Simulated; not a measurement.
# WSe2 (bilayer, stacking AA type, one sheet): optics runs under varied settings, part 2 of 4

Aim: run 4 optics inputs for WSe2 (bilayer, stacking AA type, one sheet) as typed, and read from each log whether it ends well.

Plane waves, PAW; the settings change from run to run, as each input shows; one sheet in a cell with vacuum, so ε is a mean over the cell's height; no spin polarisation; no spin-orbit coupling unless a run is so named.

### 3 Run 2

Contents of input.yaml:

```yaml
crystal:
  lattice:
    - [3.2979447009, 0.0, 0.0]
    - [-1.6489723505, 2.8561038913, 0.0]
    - [0.0, 0.0, 44.8155508752]
  atoms:
    - { symbol: W, position: [0.3333333333, 0.6666666667, 0.232113951] }
    - { symbol: Se, position: [0.6666666667, 0.3333333333, 0.2692862746] }
    - { symbol: Se, position: [0.6666666667, 0.3333333333, 0.1949609145] }
    - { symbol: W, position: [0.3333333333, 0.6666666667, 0.3926691757] }
    - { symbol: Se, position: [0.6666666667, 0.3333333333, 0.4298222122] }
    - { symbol: Se, position: [0.6666666667, 0.3333333333, 0.3554968521] }
  periodic: [true, true, false]
kpoints:
  mp_grid: { grid: [6, 6, 1] }
hamiltonian:
  xc: pbesol
scf:
  occupations: { method: fixed }
output:
  optics:
    e_range: [0, 10]
    de: 0.1
    sigma: 0.15
    scissors: 0
    scheme: gaussian
    bands: scf
    kdotp_interpolation: "off"
  write_density: true
  write_potential: true
  elf: true
  volumetric_format: npy
```

The run is started by

```
$ dft run input.yaml --threads 4 --pin off --max-ram 5529MiB --backend cpu --events-out ev --progress --plain --runs-dir out
```

Log:

```text
Warning: RAYON_NUM_THREADS=4 ignored (pool sized by the plan → 4); use --threads N
Engine: dft, x86_64-unknown-linux-gnu
Pseudopotentials: kind: paw
Pseudopotential: W, paw, valence charge 14, recommended cutoff 420 eV (normal), W.paw
Pseudopotential: Se, paw, valence charge 16, recommended cutoff 420 eV (normal), Se.paw
Functional definition: PBEsol
  exchange = pbesol_x
  correlation = pbesol_c
Crystal: 6 atoms, lattice volume = 422.130 Å³
Basis set: ecut = 420 eV, 8393 PW (Γ)
Bands: 56, of which v1, the nominal top of the filled ones, is band 46 counted from 1 (45 counted from 0)
Symmetry: 12 space group operations
Space group: P-6m2 (ITA 187), of the structure as read, at distance tolerance 7.5e-5 Å
k-points: 7 of 36 (time reversal used)
Non-local potential: W, projectors of the file, l = 0: 3, l = 1: 2, l = 2: 2, l = 3: 1
Non-local potential: Se, projectors of the file, l = 0: 2, l = 1: 2, l = 2: 3, l = 3: 1
PAW form: soft (Blöchl's): semilocal exchange-correlation on the pseudo side does not see the compensation charge
PAW frozen core: W, regenerated for the run's functional, and the local potential with it (the file was generated under x = pbe(κ = 0.804, μ = 0.2195149727645171), c = pbe(β = 0.06672455060314922))
PAW frozen core: Se, regenerated for the run's functional, and the local potential with it (the file was generated under x = pbe(κ = 0.804, μ = 0.2195149727645171), c = pbe(β = 0.06672455060314922))
PAW one-centre angular grid: W, 590 points (default); XC on 64 Gauss nodes
PAW one-centre angular grid: Se, 590 points (default); XC on 64 Gauss nodes
Initial density: superposition of atomic densities (neutral atoms: chi_scale 0, normalization atom), corrected by the library's trained network
Initial wavefunctions: pseudopotential atomic-orbital guess
Functional: x = pbesol(κ = 0.804, μ = 0.12345679012345678), c = pbesol(β = 0.046)
SCF iter   1: F=—  HF=-42213.429721 eV  |F-HF|=—  |Δ(HF+E_count)|=         —  Δρ=3.05e-3  dr2=9.24e-2  ethr=1.77e-3  ⟨swp⟩=6.9  Hψ=1598  notcnv=0  defer=52
preconditioner: auto → Resta (q_TF=auto, 2.116 Å⁻¹)  ε∞=2.5  [insulator: Δε(μ)=1.565 eV  Ē_g=8.842 eV  n_scr=30 (ndim 8)  ℏωp=10.8 eV  f_vac=0.692  ε∞_Penn≈2.5  vacuum switching on, ρ_ref=5.7e-3 e/Å³]
SCF iter   2: F=—  HF=-42213.442518 eV  |F-HF|=—  |Δ(HF+E_count)|=   1.28e-2  Δρ=2.40e-3  dr2=1.05e-1  ethr=1.00e-4  ⟨swp⟩=3.9  Hψ=891  notcnv=0  defer=56
SCF iter   3: F=—  HF=-42213.433784 eV  |F-HF|=—  |Δ(HF+E_count)|=   8.73e-3  Δρ=1.11e-3  dr2=8.09e-3  ethr=1.00e-4  ⟨swp⟩=3.1  Hψ=551  notcnv=0  defer=53
SCF iter   4: F=—  HF=-42213.435517 eV  |F-HF|=—  |Δ(HF+E_count)|=   1.73e-3  Δρ=6.57e-4  dr2=6.53e-3  ethr=8.80e-6  ⟨swp⟩=3.9  Hψ=667  notcnv=0  defer=56
SCF iter   5: F=—  HF=-42213.435243 eV  |F-HF|=—  |Δ(HF+E_count)|=   2.74e-4  Δρ=1.50e-4  dr2=6.49e-5  ethr=7.10e-6  ⟨swp⟩=3.0  Hψ=563  notcnv=0  defer=56
SCF iter   6: F=—  HF=-42213.435265 eV  |F-HF|=—  |Δ(HF+E_count)|=   2.24e-5  Δρ=4.89e-5  dr2=3.62e-5  ethr=7.05e-8  ⟨swp⟩=4.4  Hψ=898  notcnv=0  defer=55
SCF iter   7: F=—  HF=-42213.435266 eV  |F-HF|=—  |Δ(HF+E_count)|=   9.20e-7  Δρ=1.61e-5  dr2=3.54e-6  ethr=3.94e-8  ⟨swp⟩=2.4  Hψ=474  notcnv=0  defer=54
SCF iter   8: F=—  HF=-42213.435069 eV  |F-HF|=—  |Δ(HF+E_count)|=   1.98e-4  Δρ=5.91e-6  dr2=3.37e-7  ethr=3.85e-9  ⟨swp⟩=3.3  Hψ=792  notcnv=0  defer=55
SCF iter   9: F=—  HF=-42213.435068 eV  |F-HF|=—  |Δ(HF+E_count)|=   3.91e-8  Δρ=2.13e-6  dr2=5.35e-8  ethr=3.66e-10  ⟨swp⟩=3.6  Hψ=762  notcnv=0  defer=55
SCF iter  10: F=—  HF=-42213.435068 eV  |F-HF|=—  |Δ(HF+E_count)|=  7.28e-12  Δρ=3.90e-7  dr2=1.64e-9  ethr=5.82e-11  ⟨swp⟩=3.0  Hψ=591  notcnv=0  defer=55
SCF iter  11: F=—  HF=-42213.435068 eV  |F-HF|=—  |Δ(HF+E_count)|=  4.15e-10  Δρ=1.89e-7  dr2=7.54e-10  ethr=1.79e-12  ⟨swp⟩=4.0  Hψ=839  notcnv=0  defer=54
SCF iter  12: F=—  HF=-42213.435068 eV  |F-HF|=—  |Δ(HF+E_count)|=  5.82e-11  Δρ=1.35e-7  dr2=4.85e-10  ethr=1.00e-12  ⟨swp⟩=3.0  Hψ=544  notcnv=0  defer=54
SCF iter  13: F=—  HF=-42213.435068 eV  |F-HF|=—  |Δ(HF+E_count)|=  3.13e-10  Δρ=5.93e-8  dr2=5.32e-11  ethr=1.00e-12  ⟨swp⟩=2.3  Hψ=451  notcnv=0  defer=54
SCF iter  14: F=-42213.435068 eV  HF=-42213.435068 eV  |F-HF|=9.24e-10  |Δ(HF+E_count)|=  2.04e-10  Δρ=1.52e-8  dr2=4.03e-12  ethr=1.00e-12  ⟨swp⟩=19.6  Hψ=2237  notcnv=0
SCF 1 converged in 14 iterations: F = -42213.435068 eV  dr2 = 4.03e-12
NSCF: frozen V_eff on 1 k-points
NSCF: frozen V_eff on 1 k-points
NSCF: frozen V_eff on 1 k-points
WARN: The output density's exchange-correlation potential varies sharply where the density is thin. Do not read a vacuum level from v_tot or v_xc, or from such a field of the output density. On a cell that repeats whose density bears no net charge and no dipole along the vacuum's axis use v_es (v_loc + v_h of the components); under efield.dipole_correction with no amplitude use v_es + v_field, which holds any external_charges[].barrier, or the levels of the report's work_function block, which leave it out; under a non-zero efield.amplitude the vacuum is tilted and has no level; on a cell that repeats and bears such a dipole with no correction it is tilted too, and efield.dipole_correction with no amplitude gives each side of its ramp a level where efield: is served; in a cell that repeats whose density bears a net charge (total_charge, or a fill off its count) it is curved and has none; of a slab under crystal.periodic whose density bears no net charge use v_es, which has a level on each side, short of where the two are joined; of another it falls or rises all the way out and has none; of a slab beside external_charges read slab_vacuum_level instead, which it has where they leave it neutral. The grid or the basis barely resolves most such structure, and the values can differ between equally converged runs; as a rule a tighter scf.convergence.dr2_threshold does not remove it. Where the density itself ripples (under the LDA too) a higher basis.ecutwfc lessens it. The files hold the spikes' plane waves up to the density's cutoff. Files: v_tot_of_output_density and the like, and their columns of v_z.tsv (output.write_potential); v_xc_of_output_density and the like, and their columns of v_comp_z.tsv (output.write_potential_components). Measured: with its Gaussian average of σ = 0.25 Å subtracted twice, the exchange-correlation potential is over 0.1 eV at 2421 of the grid points where the equally averaged density (valence and model cores) is under 1e-3 e/Å³, and 1.31 eV at the most among them, at an averaged density of 1.6e-4 e/Å³. The input density's (outcome.potential() and, of a run that writes arrays, v_tot and v_xc) is over 0.1 eV, so measured, at 2424 points of its own thin density, 1.31 eV at the most. See output.write_potential in the manual, Limitations
SCF converged after 14 iterations
Free energy (F): -42213.435068 eV
Harris-Foulkes:  -42213.435068 eV  (|F-HF|=9.24e-10)
Internal energy: -42213.435068 eV  (E = F + TS)
E sigma→0 (E₀):  -42213.435068 eV
Fermi energy:    -5.148013 eV
--- Per-component energies (eV) ---
  E_band       = -3320.026831
  E_kinetic    = 1378.228277
  E_local      = -560194.432559  (includes V_loc(G=0)·N_el)
  E_nonlocal   = -2362.167003
  E_hartree    = 279057.421317
  E_xc         = -945.140876
  E_vxc        = -871.418809  (∫ρ·V_xc dr)
  E_paw        = -24344.560317  (= ΣΔE_a)
  E_vpaw       = 614.923738  (= ΣTr[D̂ρ^β])
  E_aug_tail   = -0.002505  (compensation charges beyond the density's cutoff)
  E_ewald      = 265192.741212
  E_core_change = 4.477386  (= ΣΔE_core)
  E_smearing   = -0.000000  (= −TS)
  E_closure    = 0.000000  (closes the sum)
  Σ components = -42213.435068   (vs F -42213.435068, Δ=0.00e0)
--- Band table (eV; the first three rows and the last of 7) ---
  k-point 0: bands = ["-79.0776", "-79.0776", "-52.6976", "-52.6976", "-52.6975", "-52.6975", "-52.6967", "-52.6967", "-52.6967", "-52.6967", "-52.6657", "-52.6657", "-52.6657", "-52.6657", "-52.6628", "-52.6628", "-52.6628", "-52.6628", "-52.6524", "-52.6522", "-52.6483", "-52.6483", "-43.3620", "-43.3620", "-43.2288", "-43.2288", "-43.2288", "-43.2288", "-19.9971", "-19.9653", "-18.7159", "-18.6588", "-11.5115", "-11.2866", "-7.6657", "-7.5514", "-7.5514", "-7.5478", "-7.5478", "-7.0080", "-6.4083", "-6.4083", "-6.4012", "-6.4012", "-5.6386", "-5.2525", "-2.2013", "-2.2013", "-2.1710", "-2.1710", "-2.0012", "-2.0012", "-1.9630 (-1.9630°)", "-1.9630 (-1.9630°)", "-0.7733", "-0.5855"]
  k-point 1: bands = ["-79.0751", "-79.0751", "-52.6974", "-52.6974", "-52.6968", "-52.6968", "-52.6964", "-52.6964", "-52.6957", "-52.6957", "-52.6660", "-52.6660", "-52.6659", "-52.6659", "-52.6633", "-52.6633", "-52.6630", "-52.6630", "-52.6519", "-52.6517", "-52.6478", "-52.6478", "-43.3499", "-43.3499", "-43.2871", "-43.2871", "-43.2423", "-43.2423", "-19.5936", "-19.5613", "-18.5144", "-18.4616", "-11.0101", "-10.7810", "-8.6267", "-8.6154", "-8.2794", "-7.9977", "-7.1681", "-7.1620", "-7.0009", "-6.9923", "-6.6278", "-6.3113", "-5.7862", "-5.5784", "-3.1649", "-2.8763", "-2.6705", "-2.4798", "-2.4544", "-2.4152", "-1.6051", "-1.5654", "0.0940", "0.1279"]
  k-point 2: bands = ["-79.0701", "-79.0701", "-52.6976", "-52.6976", "-52.6967", "-52.6967", "-52.6942", "-52.6942", "-52.6935", "-52.6935", "-52.6668", "-52.6668", "-52.6662", "-52.6662", "-52.6642", "-52.6642", "-52.6632", "-52.6632", "-52.6508", "-52.6507", "-52.6467", "-52.6467", "-43.4020", "-43.4020", "-43.3256", "-43.3256", "-43.2692", "-43.2692", "-18.6266", "-18.5943", "-18.0437", "-18.0013", "-10.7009", "-10.6430", "-9.7348", "-9.5621", "-9.5601", "-9.4566", "-7.8505", "-7.8403", "-7.2791", "-6.9192", "-6.4384", "-6.4115", "-6.3936", "-6.3478", "-3.1472", "-2.8633", "-2.8510", "-2.8392", "-2.0516", "-1.7045", "-0.9203", "-0.8499", "0.6639", "1.0479"]
  k-point 6: bands = ["-79.0663", "-79.0663", "-52.6958", "-52.6958", "-52.6947", "-52.6947", "-52.6943", "-52.6943", "-52.6940", "-52.6940", "-52.6674", "-52.6674", "-52.6667", "-52.6667", "-52.6642", "-52.6642", "-52.6639", "-52.6639", "-52.6502", "-52.6500", "-52.6459", "-52.6459", "-43.4023", "-43.4023", "-43.3752", "-43.3752", "-43.3074", "-43.3074", "-17.7088", "-17.6776", "-17.5844", "-17.5517", "-10.6033", "-10.5777", "-10.4734", "-10.4401", "-9.5853", "-9.5471", "-9.0336", "-8.8237", "-8.5012", "-8.4277", "-7.6318", "-7.3368", "-5.1914", "-5.1480", "-3.5822", "-3.5818", "-2.4604", "-2.1904", "-1.7388", "-1.4811", "-0.2837", "-0.0080", "0.2874", "0.9521"]
  ° read free of the cell's end (the report's vacuum.weakly_bound_levels)
```

Wall time 5.3 s (4 threads of Intel Xeon 6975P-C (Granite Rapids), shared host); peak memory 0.95 GiB.

From the head of optics.tsv:

```
# eps_inf(xx yy zz) = 5.199101 5.199101 2.850653
# eps_inf_bands = summed_by_request
# eps_inf_summed_bands(xx yy zz) = 5.199101 5.199101 2.850653
# eps_inf_relative_error = 0.1653
# f_sum_n_eff(xx yy zz) = 27.325717 27.325717 26.327245 of n_electrons = 92.000000
# n_bands = 56
# valid_up_to_ev = 4.217020
# least_direct_gap_ev = 1.565785e0 at k(fractional) = 0.333333 0.333333 0.000000, k_point = 6, channel = 0, bands = 45 46 (counted from 0)
```

The dielectric function from optics.tsv (yy equals xx), one row in 3 (narrow peaks fall between the rows), cut at 4.2 eV, above which the bands summed leave lines out:

```
E (eV)  ε₂ xx  ε₂ zz  ε₁ xx  ε₁ zz
  1.00   0.00   0.00   6.08   2.93
  1.30   0.22   0.00   7.93   2.99
  1.60   7.28   0.00   4.94   3.08
  1.90   0.11   0.00   4.00   3.21
  2.20   0.50   0.05   7.65   3.48
  2.50   5.52   0.30  10.02   3.77
  2.80   6.63   0.74  -0.38   3.13
  3.10   2.77   0.29   5.62   3.57
  3.40   7.53   0.23   4.20   4.24
  3.70   5.07   1.74   1.14   4.47
  4.00   6.11   1.32  -2.04   3.15
```

Tallest peaks of ε₂ in the range shown (mean of the periodic axes): 10.5 at 2.70 eV, 8.0 at 3.50 eV, 7.7 at 3.90 eV.

[end of part 2 of 4]
